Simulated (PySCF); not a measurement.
# C2H5BrS2Si: NMR shifts at several levels of theory

Aim: compute the NMR shifts of C2H5BrS2Si (`Br[SiH]1SCCS1`) at several levels, and see how far they spread and what each costs.

Computed with PySCF 2.14.0, with density-fitted response routines of our own, on a single molecule in the gas phase. Atoms are numbered from 0 throughout.

## 1. The starting structure

11 atoms, charge 0, multiplicity 1; geometry from: GFN2-xTB. The atoms were then displaced at random by about 0.01 Å, so the start is not that level's minimum.

Bonds of the start (Å): Br0–Si1 2.23, Si1–S2 2.15, S2–C3 1.78, C3–C4 1.52, C4–S5 1.82, S5–Si1 2.13, Si1–H6 1.45, C3–H7 1.11, C3–H8 1.11, C4–H9 1.07, C4–H10 1.10.

## 2. Optimising the geometry at PBE0-D3(BJ)/def2-SVP

What the job is given:

```
{"job": {"xc": "PBE0", "basis": "def2-SVP", "d3": "d3bj", "grid": 1, "shake": 0.01, "kind": "geom"}, "charge": 0, "multiplicity": 1}
Br     3.304340    -0.001750     1.330360
Si     1.727360    -0.053600    -0.248010
S      0.395350     1.635990    -0.231940
C     -0.999180     0.708600     0.383050
C     -1.122000    -0.663310    -0.268770
S      0.360330    -1.647730     0.106700
H      2.410140    -0.147540    -1.524160
H     -1.891050     1.311690     0.129610
H     -0.952420     0.631920     1.490690
H     -1.220550    -0.580440    -1.331600
H     -1.974190    -1.219660     0.148400
```

Command:

```console
$ OMP_NUM_THREADS=1 python probes_run.py task.json out
```

The driver reads the jobs from task.json and runs them one after another.

Standard output:

```text
step   0  E = -3737.87582636  max force = 0.025049
step   1  E = -3737.87846172  max force = 0.005950
step   2  E = -3737.87879507  max force = 0.001798
step   3  E = -3737.87891973  max force = 0.002345
step   4  E = -3737.87895409  max force = 0.002639
step   5  E = -3737.87898206  max force = 0.001614
step   6  E = -3737.87902109  max force = 0.000651
step   7  E = -3737.87903551  max force = 0.000966
step   8  E = -3737.87904047  max force = 0.000700
step   9  E = -3737.87904648  max force = 0.000688
step  10  E = -3737.87905121  max force = 0.000554
step  11  E = -3737.87905320  max force = 0.000779
step  12  E = -3737.87905562  max force = 0.000406
optimisation converged
```

It took 2.8 min on 1 thread of Arm Neoverse V2, shared host; peak memory 0.57 GiB.

Along the way:

| step | energy from step 0 (eV) | largest force component (eV/Å) |
| --- | --- | --- |
| 0 | 0.0000 | 1.2881 |
| 1 | -0.0717 | 0.3060 |
| 2 | -0.0808 | 0.0925 |
| 3 | -0.0842 | 0.1206 |
| 4 | -0.0851 | 0.1357 |
| 5 | -0.0859 | 0.0830 |
| 6 | -0.0869 | 0.0335 |
| 7 | -0.0873 | 0.0497 |
| 8 | -0.0875 | 0.0360 |
| 9 | -0.0876 | 0.0354 |
| 10 | -0.0878 | 0.0285 |
| 11 | -0.0878 | 0.0401 |
| 12 | -0.0879 | 0.0209 |

Distances of close pairs at the start and the end, largest changes first:

| bond | before (Å) | after (Å) | change (Å) |
| --- | --- | --- | --- |
| S2–C3 | 1.784 | 1.833 | +0.049 |
| Si1–H6 | 1.450 | 1.484 | +0.034 |
| C4–H9 | 1.071 | 1.100 | +0.029 |
| Si1–S2 | 2.152 | 2.133 | -0.018 |
| C4–S5 | 1.819 | 1.834 | +0.015 |
| C3–H8 | 1.111 | 1.101 | -0.011 |
| Si1–S5 | 2.130 | 2.140 | +0.010 |
| C3–C4 | 1.524 | 1.514 | -0.010 |

The next job starts from the end point, and lists it.

| at the end point | value |
| --- | --- |
| point group (found at 0.08 Å tolerance) | C1 |
| rotational constants (GHz, main isotopes) | 2.119, 0.805, 0.659 |
| dipole moment (D) | 2.61 |

## 3. NMR shieldings: HF/pcSseg-1

What the job is given:

```
{"job": {"kind": "nmr", "xc": "HF", "basis": "pcSseg-1", "pop": false}, "charge": 0, "multiplicity": 1}
Br     3.251701    -0.711448     1.056392
Si     1.795947    -0.568732    -0.628038
S      0.474062     1.102033    -0.522420
C     -0.890259     0.134426     0.228257
C     -1.102603    -1.167394    -0.514388
S      0.413316    -2.199481    -0.532328
H      2.624877    -0.496988    -1.856717
H     -1.785381     0.771439     0.159974
H     -0.670266    -0.044275     1.291652
H     -1.421086    -0.980141    -1.550457
H     -1.870843    -1.777951    -0.014251
```

Method: GIAO HF/pcSseg-1 NMR shielding, non-relativistic, gas phase.

Standard output:

```text
final grid: 97768 points
cycle   1  E = -3734.6684272249  dE = -1.923e-01  |g| = 6.415e-01  |ddm| = 3.247e+00
cycle   2  E = -3734.7524444098  dE = -8.402e-02  |g| = 3.158e-01  |ddm| = 9.168e-01
cycle   3  E = -3734.7773021438  dE = -2.486e-02  |g| = 6.258e-02  |ddm| = 3.605e-01
cycle   4  E = -3734.7790109640  dE = -1.709e-03  |g| = 1.901e-02  |ddm| = 1.033e-01
cycle   5  E = -3734.7791762125  dE = -1.652e-04  |g| = 5.014e-03  |ddm| = 3.970e-02
cycle   6  E = -3734.7791910571  dE = -1.484e-05  |g| = 1.696e-03  |ddm| = 1.192e-02
cycle   7  E = -3734.7791930715  dE = -2.014e-06  |g| = 4.326e-04  |ddm| = 4.912e-03
cycle   8  E = -3734.7791932098  dE = -1.384e-07  |g| = 1.442e-04  |ddm| = 1.274e-03
cycle   9  E = -3734.7791932198  dE = -9.967e-09  |g| = 3.712e-05  |ddm| = 3.175e-04
cycle  10  E = -3734.7791932205  dE = -7.149e-10  |g| = 1.078e-05  |ddm| = 9.141e-05
converged SCF energy = -3734.7791932205

GIAO shielding tensors (ppm)
atom      isotropic    diamagn.    paramagn.     s11        s22        s33       span
  0 Br    2591.746    3124.983    -533.236   2399.580   2496.139   2879.521    479.942
  1 Si     355.528     871.306    -515.778    313.113    364.032    389.439     76.326
  2 S      641.935    1056.629    -414.694    544.028    630.176    751.602    207.574
  3 C      158.491     248.978     -90.487    133.103    164.507    177.863     44.760
  4 C      155.625     247.229     -91.604    126.406    163.459    177.012     50.606
  5 S      648.537    1055.553    -407.015    540.873    601.086    803.652    262.778
  6 H       25.930      25.554       0.376     20.595     24.188     33.007     12.412
  7 H       28.957      30.402      -1.445     22.006     26.361     38.506     16.500
  8 H       29.277      30.933      -1.656     24.268     26.870     36.694     12.426
  9 H       29.310      29.657      -0.348     23.220     26.785     37.924     14.704
 10 H       28.850      29.283      -0.433     21.991     26.378     38.181     16.190
```

It took 18 s on 1 thread of Arm Neoverse V2, shared host; peak memory 0.91 GiB.

The references, computed at this level on geometries of the same kind, shield at (ppm): ¹H TMS 31.69, ¹³C TMS 190.8, ²⁹Si TMS 393.4, ³³S CS2 514, ⁷⁹Br HBr 2633. Their shielding less the atom's gives the shift. The references are single molecules in the gas phase. Atoms listed in one row are averaged.

| atoms | environment | σ (ppm) | δ (ppm) |
| --- | --- | --- | --- |
| C3, C4 | sp3 CH2 bonded to S | 157.1 | 33.8 |
| H6 | hydrogen on a silicon bonded to Br, 2 S, in a 5-membered ring | 25.93 | 5.76 |
| H8, H10 | hydrogen on an sp3 CH2 bonded to S | 29.06 | 2.62 |
| H7, H9 | hydrogen on an sp3 CH2 bonded to S | 29.13 | 2.55 |
| Br0 | bromine bonded to Si | 2592 | 41 |
| Si1 | silicon bonded to Br, 2 S, H, in a 5-membered ring | 355.5 | 37.9 |
| S2, S5 | sulfur bonded to C, Si, in a 5-membered ring | 645 | -132 |

Ring of atoms Si1, S2, C3, C4, S5: NICS(0) -9.2, NICS(1) -5.2, NICS(1)zz -2.8 ppm (means of both faces).

## 4. Shielding tensors: LDA/pcSseg-1

The job, as its differences from that of step 3:

```diff
@@ -1,2 +1,2 @@
-{"job": {"kind": "nmr", "xc": "HF", "basis": "pcSseg-1", "pop": false}, "charge": 0, "multiplicity": 1}
+{"job": {"kind": "nmr", "xc": "LDA", "basis": "pcSseg-1", "pop": false}, "charge": 0, "multiplicity": 1}
 Br     3.251701    -0.711448     1.056392
```

Level: GIAO LDA/pcSseg-1 NMR shielding, non-relativistic, gas phase.

Standard output:

```text
coarse grid: 49096 points
cycle   1  E = -3730.8590223675  dE = -6.486e-01  |g| = 9.633e-01  |ddm| = 3.450e+00
cycle   2  E = -3730.8014298105  dE =  5.759e-02  |g| = 7.892e-01  |ddm| = 1.198e+00
cycle   3  E = -3730.8689127148  dE = -6.748e-02  |g| = 3.884e-01  |ddm| = 1.210e+00
cycle   4  E = -3730.9125386696  dE = -4.363e-02  |g| = 9.368e-02  |ddm| = 5.784e-01
cycle   5  E = -3730.9144528460  dE = -1.914e-03  |g| = 3.240e-02  |ddm| = 1.385e-01
cycle   6  E = -3730.9147329019  dE = -2.801e-04  |g| = 5.030e-03  |ddm| = 4.905e-02
cycle   7  E = -3730.9147394425  dE = -6.541e-06  |g| = 2.003e-03  |ddm| = 8.441e-03
final grid: 97768 points
cycle   8  E = -3730.9147600332  dE =  2.811e-06  |g| = 3.718e-03  |ddm| = 7.759e-03
cycle   9  E = -3730.9147490278  dE =  1.101e-05  |g| = 7.215e-03  |ddm| = 1.401e-02
cycle  10  E = -3730.9147640947  dE = -1.507e-05  |g| = 4.014e-04  |ddm| = 9.255e-03
cycle  11  E = -3730.9147641309  dE = -3.612e-08  |g| = 5.228e-05  |ddm| = 5.378e-04
cycle  12  E = -3730.9147641315  dE = -6.385e-10  |g| = 8.642e-06  |ddm| = 7.188e-05
converged SCF energy = -3730.9147641315

GIAO shielding tensors (ppm)
atom      isotropic    diamagn.    paramagn.     s11        s22        s33       span
  0 Br    2239.406    3123.148    -883.742   1973.551   2119.299   2625.367    651.816
  1 Si     255.836     877.069    -621.234    182.384    278.709    306.414    124.030
  2 S      488.419    1057.502    -569.084    397.680    497.349    570.227    172.547
  3 C      137.522     252.383    -114.861    102.067    149.517    160.982     58.914
  4 C      133.173     251.250    -118.077     91.561    148.975    158.984     67.423
  5 S      494.501    1056.440    -561.939    372.396    483.011    628.094    255.698
  6 H       23.638      25.225      -1.586     18.390     22.058     30.468     12.078
  7 H       27.677      29.835      -2.158     21.132     25.736     36.162     15.030
  8 H       27.990      30.631      -2.641     22.854     25.883     35.233     12.379
  9 H       28.096      29.535      -1.439     21.839     26.058     36.392     14.553
 10 H       27.486      28.758      -1.272     20.845     25.638     35.975     15.130
```

Run time: 22 s. Hardware: 1 thread of Arm Neoverse V2, shared host; peak memory 0.79 GiB.

In short: δ C3 45.4, Br0 341, Si1 62.5, S2 -11, H6 7.19, H8 3.09 ppm (means over like atoms).

## 5. NMR shieldings: PBE/pcSseg-1

The job, as its differences from that of step 4:

```diff
@@ -1,2 +1,2 @@
-{"job": {"kind": "nmr", "xc": "LDA", "basis": "pcSseg-1", "pop": false}, "charge": 0, "multiplicity": 1}
+{"job": {"kind": "nmr", "xc": "PBE", "basis": "pcSseg-1", "pop": false}, "charge": 0, "multiplicity": 1}
 Br     3.251701    -0.711448     1.056392
```

With the program's defaults for keys left out, this is: GIAO PBE/pcSseg-1 NMR shielding, non-relativistic, gas phase.

Standard output:

```text
coarse grid: 49096 points
cycle   1  E = -3738.0163630197  dE = -6.425e-01  |g| = 8.829e-01  |ddm| = 3.448e+00
cycle   2  E = -3737.9692847978  dE =  4.708e-02  |g| = 7.122e-01  |ddm| = 1.143e+00
cycle   3  E = -3738.0284752196  dE = -5.919e-02  |g| = 3.433e-01  |ddm| = 1.125e+00
cycle   4  E = -3738.0633613155  dE = -3.489e-02  |g| = 8.535e-02  |ddm| = 5.229e-01
cycle   5  E = -3738.0649883144  dE = -1.627e-03  |g| = 2.774e-02  |ddm| = 1.257e-01
cycle   6  E = -3738.0652000086  dE = -2.117e-04  |g| = 4.419e-03  |ddm| = 4.152e-02
cycle   7  E = -3738.0652045441  dE = -4.535e-06  |g| = 1.915e-03  |ddm| = 6.940e-03
final grid: 97768 points
cycle   8  E = -3738.0652395068  dE =  2.624e-06  |g| = 3.654e-03  |ddm| = 7.963e-03
cycle   9  E = -3738.0652296450  dE =  9.862e-06  |g| = 6.984e-03  |ddm| = 1.359e-02
cycle  10  E = -3738.0652433473  dE = -1.370e-05  |g| = 2.923e-04  |ddm| = 8.780e-03
cycle  11  E = -3738.0652433702  dE = -2.291e-08  |g| = 6.407e-05  |ddm| = 4.641e-04
cycle  12  E = -3738.0652433710  dE = -7.894e-10  |g| = 1.079e-05  |ddm| = 6.965e-05
converged SCF energy = -3738.0652433710

GIAO shielding tensors (ppm)
atom      isotropic    diamagn.    paramagn.     s11        s22        s33       span
  0 Br    2294.956    3123.872    -828.915   2045.529   2173.715   2665.625    620.096
  1 Si     280.610     876.639    -596.030    211.299    302.006    328.524    117.225
  2 S      512.872    1057.694    -544.822    424.103    513.006    601.507    177.403
  3 C      137.333     251.430    -114.097    103.235    149.042    159.721     56.486
  4 C      133.414     250.285    -116.871     93.887    148.779    157.575     63.688
  5 S      517.878    1056.584    -538.707    400.704    497.757    655.171    254.467
  6 H       24.321      25.650      -1.329     19.101     22.761     31.101     11.999
  7 H       28.093      30.188      -2.096     21.665     26.164     36.448     14.783
  8 H       28.406      31.023      -2.617     23.452     26.266     35.500     12.047
  9 H       28.500      29.818      -1.318     22.408     26.438     36.654     14.247
 10 H       27.909      29.038      -1.129     21.409     26.066     36.253     14.844
```

It took 22 s on 1 thread of Arm Neoverse V2, shared host; peak memory 0.85 GiB.

Key values: δ C3 44.7, Br0 257, Si1 54.0, S2 -25, H6 6.88, H8 3.04 ppm (means over like atoms).

## 6. Nuclear shieldings: BLYP/pcSseg-1

The job, as its differences from that of step 5:

```diff
@@ -1,2 +1,2 @@
-{"job": {"kind": "nmr", "xc": "PBE", "basis": "pcSseg-1", "pop": false}, "charge": 0, "multiplicity": 1}
+{"job": {"kind": "nmr", "xc": "BLYP", "basis": "pcSseg-1", "pop": false}, "charge": 0, "multiplicity": 1}
 Br     3.251701    -0.711448     1.056392
```

Method: GIAO BLYP/pcSseg-1 NMR shielding, non-relativistic, gas phase.

Standard output:

```text
coarse grid: 49096 points
cycle   1  E = -3738.9627062648  dE = -6.411e-01  |g| = 9.039e-01  |ddm| = 3.422e+00
cycle   2  E = -3738.8978312849  dE =  6.487e-02  |g| = 7.790e-01  |ddm| = 1.281e+00
cycle   3  E = -3738.9782460724  dE = -8.041e-02  |g| = 3.668e-01  |ddm| = 1.240e+00
cycle   4  E = -3739.0181836681  dE = -3.994e-02  |g| = 8.853e-02  |ddm| = 5.486e-01
cycle   5  E = -3739.0198652903  dE = -1.682e-03  |g| = 3.168e-02  |ddm| = 1.334e-01
cycle   6  E = -3739.0201358784  dE = -2.706e-04  |g| = 5.051e-03  |ddm| = 4.487e-02
cycle   7  E = -3739.0201415424  dE = -5.664e-06  |g| = 2.275e-03  |ddm| = 8.008e-03
final grid: 97768 points
cycle   8  E = -3739.0201674425  dE =  3.790e-06  |g| = 4.358e-03  |ddm| = 9.606e-03
cycle   9  E = -3739.0201531355  dE =  1.431e-05  |g| = 8.397e-03  |ddm| = 1.646e-02
cycle  10  E = -3739.0201729402  dE = -1.980e-05  |g| = 3.684e-04  |ddm| = 1.061e-02
cycle  11  E = -3739.0201729750  dE = -3.475e-08  |g| = 8.186e-05  |ddm| = 5.667e-04
cycle  12  E = -3739.0201729762  dE = -1.293e-09  |g| = 1.396e-05  |ddm| = 8.686e-05
cycle  13  E = -3739.0201729763  dE = -6.185e-11  |g| = 3.014e-06  |ddm| = 1.905e-05
converged SCF energy = -3739.0201729763

GIAO shielding tensors (ppm)
atom      isotropic    diamagn.    paramagn.     s11        s22        s33       span
  0 Br    2274.429    3124.234    -849.805   2013.268   2138.115   2671.903    658.635
  1 Si     267.111     876.797    -609.686    195.699    289.924    315.710    120.011
  2 S      491.834    1058.314    -566.479    402.186    487.992    585.324    183.138
  3 C      131.540     250.673    -119.132     97.682    143.098    153.841     56.159
  4 C      127.569     249.550    -121.981     88.454    142.605    151.649     63.195
  5 S      496.660    1057.119    -560.458    380.273    468.957    640.750    260.478
  6 H       24.639      26.105      -1.466     19.420     23.106     31.390     11.970
  7 H       28.292      30.385      -2.092     22.061     26.473     36.343     14.281
  8 H       28.591      31.429      -2.838     23.745     26.527     35.500     11.755
  9 H       28.673      30.087      -1.414     22.681     26.714     36.624     13.943
 10 H       28.107      29.207      -1.100     21.804     26.373     36.142     14.338
```

It took 23 s on 1 thread of Arm Neoverse V2, shared host; peak memory 0.85 GiB.

This run: δ C3 45.8, Br0 239, Si1 56.3, S2 -12, H6 6.72, H8 3.01 ppm (means over like atoms).

## 7. Nuclear shieldings: BP86/pcSseg-1

The job, as its differences from that of step 6:

```diff
@@ -1,2 +1,2 @@
-{"job": {"kind": "nmr", "xc": "BLYP", "basis": "pcSseg-1", "pop": false}, "charge": 0, "multiplicity": 1}
+{"job": {"kind": "nmr", "xc": "BP86", "basis": "pcSseg-1", "pop": false}, "charge": 0, "multiplicity": 1}
 Br     3.251701    -0.711448     1.056392
```

Level: GIAO BP86/pcSseg-1 NMR shielding, non-relativistic, gas phase.

Standard output:

```text
coarse grid: 49096 points
cycle   1  E = -3739.3835135954  dE = -6.391e-01  |g| = 8.782e-01  |ddm| = 3.430e+00
cycle   2  E = -3739.3355667349  dE =  4.795e-02  |g| = 7.129e-01  |ddm| = 1.148e+00
cycle   3  E = -3739.3966219718  dE = -6.106e-02  |g| = 3.403e-01  |ddm| = 1.132e+00
cycle   4  E = -3739.4311243306  dE = -3.450e-02  |g| = 8.400e-02  |ddm| = 5.204e-01
cycle   5  E = -3739.4326945749  dE = -1.570e-03  |g| = 2.809e-02  |ddm| = 1.242e-01
cycle   6  E = -3739.4329109715  dE = -2.164e-04  |g| = 4.450e-03  |ddm| = 4.107e-02
cycle   7  E = -3739.4329154551  dE = -4.484e-06  |g| = 1.935e-03  |ddm| = 6.783e-03
final grid: 97768 points
cycle   8  E = -3739.4329443304  dE =  2.497e-06  |g| = 3.668e-03  |ddm| = 8.061e-03
cycle   9  E = -3739.4329343074  dE =  1.002e-05  |g| = 7.000e-03  |ddm| = 1.360e-02
cycle  10  E = -3739.4329480586  dE = -1.375e-05  |g| = 3.056e-04  |ddm| = 8.771e-03
cycle  11  E = -3739.4329480830  dE = -2.440e-08  |g| = 6.647e-05  |ddm| = 4.741e-04
cycle  12  E = -3739.4329480839  dE = -8.658e-10  |g| = 1.075e-05  |ddm| = 7.292e-05
converged SCF energy = -3739.4329480839

GIAO shielding tensors (ppm)
atom      isotropic    diamagn.    paramagn.     s11        s22        s33       span
  0 Br    2292.107    3124.048    -831.941   2039.002   2166.937   2670.382    631.380
  1 Si     278.235     876.748    -598.513    209.135    299.426    326.145    117.009
  2 S      510.069    1057.928    -547.859    422.147    509.584    598.476    176.330
  3 C      136.860     251.799    -114.939    102.724    148.572    159.285     56.561
  4 C      132.924     250.637    -117.713     93.316    148.234    157.223     63.907
  5 S      515.181    1056.780    -541.599    396.952    495.500    653.092    256.141
  6 H       24.393      25.756      -1.363     19.175     22.832     31.173     11.998
  7 H       28.160      30.252      -2.092     21.756     26.241     36.483     14.726
  8 H       28.474      31.141      -2.667     23.549     26.349     35.524     11.974
  9 H       28.566      29.898      -1.332     22.502     26.523     36.673     14.171
 10 H       27.979      29.092      -1.112     21.502     26.144     36.292     14.790
```

It took 22 s on 1 thread of Arm Neoverse V2, shared host; peak memory 0.85 GiB.

In short: δ C3 44.9, Br0 254, Si1 55.7, S2 -23, H6 6.87, H8 3.04 ppm (means over like atoms).

## 8. Shielding tensors: OPBE/pcSseg-1

The job, as its differences from that of step 7:

```diff
@@ -1,2 +1,2 @@
-{"job": {"kind": "nmr", "xc": "BP86", "basis": "pcSseg-1", "pop": false}, "charge": 0, "multiplicity": 1}
+{"job": {"kind": "nmr", "xc": "OPBE", "basis": "pcSseg-1", "pop": false}, "charge": 0, "multiplicity": 1}
 Br     3.251701    -0.711448     1.056392
```

With the program's defaults for keys left out, this is: GIAO OPBE/pcSseg-1 NMR shielding, non-relativistic, gas phase.

Standard output:

```text
coarse grid: 49096 points
cycle   1  E = -3739.6227862422  dE = -6.566e-01  |g| = 7.161e-01  |ddm| = 3.466e+00
cycle   2  E = -3739.5953177094  dE =  2.747e-02  |g| = 5.166e-01  |ddm| = 1.032e+00
cycle   3  E = -3739.6305829132  dE = -3.527e-02  |g| = 2.982e-01  |ddm| = 9.696e-01
cycle   4  E = -3739.6577900726  dE = -2.721e-02  |g| = 6.849e-02  |ddm| = 4.504e-01
cycle   5  E = -3739.6589702307  dE = -1.180e-03  |g| = 1.948e-02  |ddm| = 1.068e-01
cycle   6  E = -3739.6590742847  dE = -1.041e-04  |g| = 4.337e-03  |ddm| = 2.876e-02
cycle   7  E = -3739.6590789111  dE = -4.626e-06  |g| = 1.469e-03  |ddm| = 5.877e-03
final grid: 97768 points
cycle   8  E = -3739.6591084795  dE =  1.287e-06  |g| = 2.716e-03  |ddm| = 6.690e-03
cycle   9  E = -3739.6591035674  dE =  4.912e-06  |g| = 4.989e-03  |ddm| = 9.400e-03
cycle  10  E = -3739.6591106277  dE = -7.060e-06  |g| = 2.753e-04  |ddm| = 6.007e-03
cycle  11  E = -3739.6591106472  dE = -1.943e-08  |g| = 5.959e-05  |ddm| = 4.149e-04
cycle  12  E = -3739.6591106478  dE = -6.503e-10  |g| = 1.254e-05  |ddm| = 6.602e-05
converged SCF energy = -3739.6591106478

GIAO shielding tensors (ppm)
atom      isotropic    diamagn.    paramagn.     s11        s22        s33       span
  0 Br    2360.426    3125.574    -765.148   2129.027   2250.136   2702.115    573.088
  1 Si     313.293     876.270    -562.977    250.898    331.645    357.336    106.438
  2 S      550.694    1057.734    -507.039    463.353    546.923    641.807    178.453
  3 C      144.187     251.798    -107.611    110.919    156.615    165.027     54.108
  4 C      140.794     250.472    -109.678    102.733    156.943    162.707     59.973
  5 S      554.635    1056.613    -501.979    440.310    536.568    687.025    246.715
  6 H       24.479      25.261      -0.782     19.305     22.930     31.202     11.897
  7 H       28.113      30.165      -2.052     21.564     26.044     36.731     15.168
  8 H       28.415      30.838      -2.423     23.541     26.128     35.576     12.035
  9 H       28.501      29.588      -1.087     22.474     26.284     36.745     14.271
 10 H       27.946      28.951      -1.005     21.348     25.952     36.537     15.189
```

It took 20 s on 1 thread of Arm Neoverse V2, shared host; peak memory 0.85 GiB.

Key values: δ C3 42.6, Br0 201, Si1 47.0, S2 -46, H6 6.75, H8 3.05 ppm (means over like atoms).

(Part 1 of 2 ends here.)
